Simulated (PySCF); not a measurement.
**One shape, several levels: C3H4SSe (SMILES C[Se]C=C=S)**

We compute a comparison of 3 runs (HF/STO-3G, HF/def2-SVPD, PBE0/def2-SVP) of C3H4SSe. Input form: a Python script.

The calculation is run with PySCF 2.14.0.

### Step 1. The structure to begin with

C3H4SSe: 9 atoms, total charge 0, spin state singlet. SMILES: `C[Se]C=C=S`. The shape comes from GFN2-xTB, which is rough for such elements, and wasn't checked as a minimum. This is one conformer, not always the lowest.

Bond lengths: C1–Se2 1.961 Å, Se2–C3 1.940 Å, C3–C4 1.295 Å, C4–S5 1.556 Å, C1–H6 1.086 Å, C1–H7 1.087 Å, C1–H8 1.087 Å, C3–H9 1.076 Å. Some angles: C1–Se2–C3 97.8°, Se2–C3–C4 116.9°, C3–C4–S5 175.5°, Se2–C1–H6 107.0°, Se2–C1–H7 109.1°, Se2–C1–H8 109.5°, Se2–C3–H9 116.8°, C4–C3–H9 126.3°, H6–C1–H7 110.2°, H6–C1–H8 110.2°.

### Step 2. Energy and gradient at HF/STO-3G (run 1)

job.py reads:

```python
import pyscf.grad
from pyscf import gto

mol = gto.M(
    atom='''
C       -0.396380      -1.166630      -1.043040
Se       1.241290      -0.642480      -0.099820
C        0.424730       0.514340       1.225800
C        0.354240       1.774860       0.939240
S        0.285970       3.259130       0.477200
H       -0.105660      -1.875300      -1.813470
H       -0.845020      -0.285320      -1.493890
H       -1.084390      -1.633280      -0.343010
H        0.125210       0.054690       2.150990
''',
    max_memory=1860,
    spin=0,
    basis='sto-3g',
    verbose=4,
)

myscf = mol.RHF()
myscf.conv_tol = 1e-10
myscf.kernel()
if not myscf.converged:
    myscf = myscf.newton().run(myscf.mo_coeff, myscf.mo_occ)

energy = myscf.e_tot
print('E = %.10f Eh' % energy)
grad = myscf.Gradients().kernel()
dip = myscf.dip_moment()
pop, q = myscf.mulliken_pop()
```

Started as:

```bash
$ OMP_NUM_THREADS=1 python job.py
```

Log:

```text
PySCF version 2.14.0

[... 69 lines left out ...]
converged SCF energy = -2881.19314124762
[... 12 lines left out ...]
Dipole moment(X, Y, Z, Debye): -1.36812, -0.10680,  0.04737
[... 56 lines left out ...]
charge of    8H =      0.08651
```

Run time: 2.9 s. Hardware: 1 thread of Intel Xeon Platinum 8488C (Sapphire Rapids), shared host; peak memory 0.12 GiB.

### Step 3. Energy and forces at HF/def2-SVPD (run 2)

run.py reads:

```python
# C[Se]C=C=S
from pyscf import gto

mol = gto.M(
    atom=[
    ('C', (-0.396380, -1.166630, -1.043040)),
    ('Se', (1.241290, -0.642480, -0.099820)),
    ('C', (0.424730, 0.514340, 1.225800)),
    ('C', (0.354240, 1.774860, 0.939240)),
    ('S', (0.285970, 3.259130, 0.477200)),
    ('H', (-0.105660, -1.875300, -1.813470)),
    ('H', (-0.845020, -0.285320, -1.493890)),
    ('H', (-1.084390, -1.633280, -0.343010)),
    ('H', (0.125210, 0.054690, 2.150990)),
],
    basis='def2-svpd',
    spin=0,
    verbose=4,
    max_memory=1860,
)

hf = mol.RHF()
hf.conv_tol = 1e-10
hf.kernel()
if not hf.converged:
    hf = hf.newton().run(hf.mo_coeff, hf.mo_occ)

etot = hf.e_tot
print('Final energy', etot)
grad = hf.nuc_grad_method().kernel()
dip = hf.dip_moment()
pop, q = hf.mulliken_pop()
```

Started as:

```bash
$ OMP_NUM_THREADS=1 python run.py
```

Log:

```text
PySCF version 2.14.0

[... 73 lines left out ...]
converged SCF energy = -2912.74362878635
Final energy -2912.7436287863457
[... 11 lines left out ...]
Dipole moment(X, Y, Z, Debye): -1.38663, -1.43267, -0.05492
[... 170 lines left out ...]
charge of    8H =     -0.04672
```

It took 38 s on 1 thread of Intel Xeon Platinum 8488C (Sapphire Rapids), shared host; peak memory 0.74 GiB.

### Step 4. Energy and forces at PBE0/def2-SVP (run 3)

input.py reads:

```python
# C[Se]C=C=S
import pyscf.grad
from pyscf import gto, dft

mol = gto.Mole()
mol.atom = '''
C   -0.396380  -1.166630  -1.043040
Se   1.241290  -0.642480  -0.099820
C    0.424730   0.514340   1.225800
C    0.354240   1.774860   0.939240
S    0.285970   3.259130   0.477200
H   -0.105660  -1.875300  -1.813470
H   -0.845020  -0.285320  -1.493890
H   -1.084390  -1.633280  -0.343010
H    0.125210   0.054690   2.150990
'''
mol.spin = 0
mol.max_memory = 1860
mol.verbose = 4
mol.basis = 'def2-svp'
mol.build()

mf = dft.RKS(mol, xc='pbe0')
mf.grids.level = 5
mf.conv_tol = 1e-10
mf.kernel()
if not mf.converged:
    mf = mf.newton().run(mf.mo_coeff, mf.mo_occ)

e_tot = mf.e_tot
print('Final energy', e_tot)
grad = mf.Gradients().kernel()
mf.analyze()
```

Started as:

```bash
$ OMP_NUM_THREADS=1 python input.py
```

Log:

```text
PySCF version 2.14.0

[... 107 lines left out ...]
MO #7   energy= -10.3215980251882  occ= 2
[... 20 lines left out ...]
MO #28  energy= -0.460656338870109 occ= 2
[... 20 lines left out ...]
MO #49  energy= 0.367767928840062  occ= 0
[... 20 lines left out ...]
MO #70  energy= 0.724254536075389  occ= 0
[... 20 lines left out ...]
MO #91  energy= 1.78117034323095   occ= 0
[... 20 lines left out ...]
MO #112 energy= 3.47865849803687   occ= 0
[... 124 lines left out ...]
Dipole moment(X, Y, Z, Debye): -1.17574, -1.05584, -0.17609
```

Wall time 43 s (1 thread of Intel Xeon Platinum 8488C (Sapphire Rapids), shared host); peak memory 1.1 GiB.

### Step 5. Overview of the runs

| run | level | integration grid | energy (Eh) | dipole moment (D) | HOMO energy (eV) | LUMO energy (eV) | wall time |
| --- | --- | --- | --- | --- | --- | --- | --- |
| 1 | HF/STO-3G | – | -2881.193141 | 1.37 | -6.18 | 5.21 | 2.9 s |
| 2 | HF/def2-SVPD | – | -2912.743629 | 1.99 | -9.04 | 1.00 | 38 s |
| 3 | PBE0/def2-SVP | 5 | -2915.346037 | 1.59 | -6.47 | -2.33 | 43 s |

### Step 6. What came out

| quantity | value |
| --- | --- |
| run 3: total energy | -2915.34604 Eh |
| run 3: dipole moment | 1.59 D |
| run 3: HOMO energy | -6.47 eV |
| run 3: LUMO energy | -2.33 eV |
| run 3: HOMO–LUMO gap | 4.14 eV |
| run 3: largest force on an atom | 1.505 eV/Å |

**Reading.** The dipole moment (its size) runs from 1.37 D (HF/STO-3G) to 1.99 D (HF/def2-SVPD). The HOMO–LUMO gap runs from 4.14 eV (PBE0/def2-SVP) to 11.39 eV (HF/STO-3G). The two ends differ in method and basis. In run 1 the basis is minimal, so the values are rough. All runs together took 83 s, the longest 43 s.
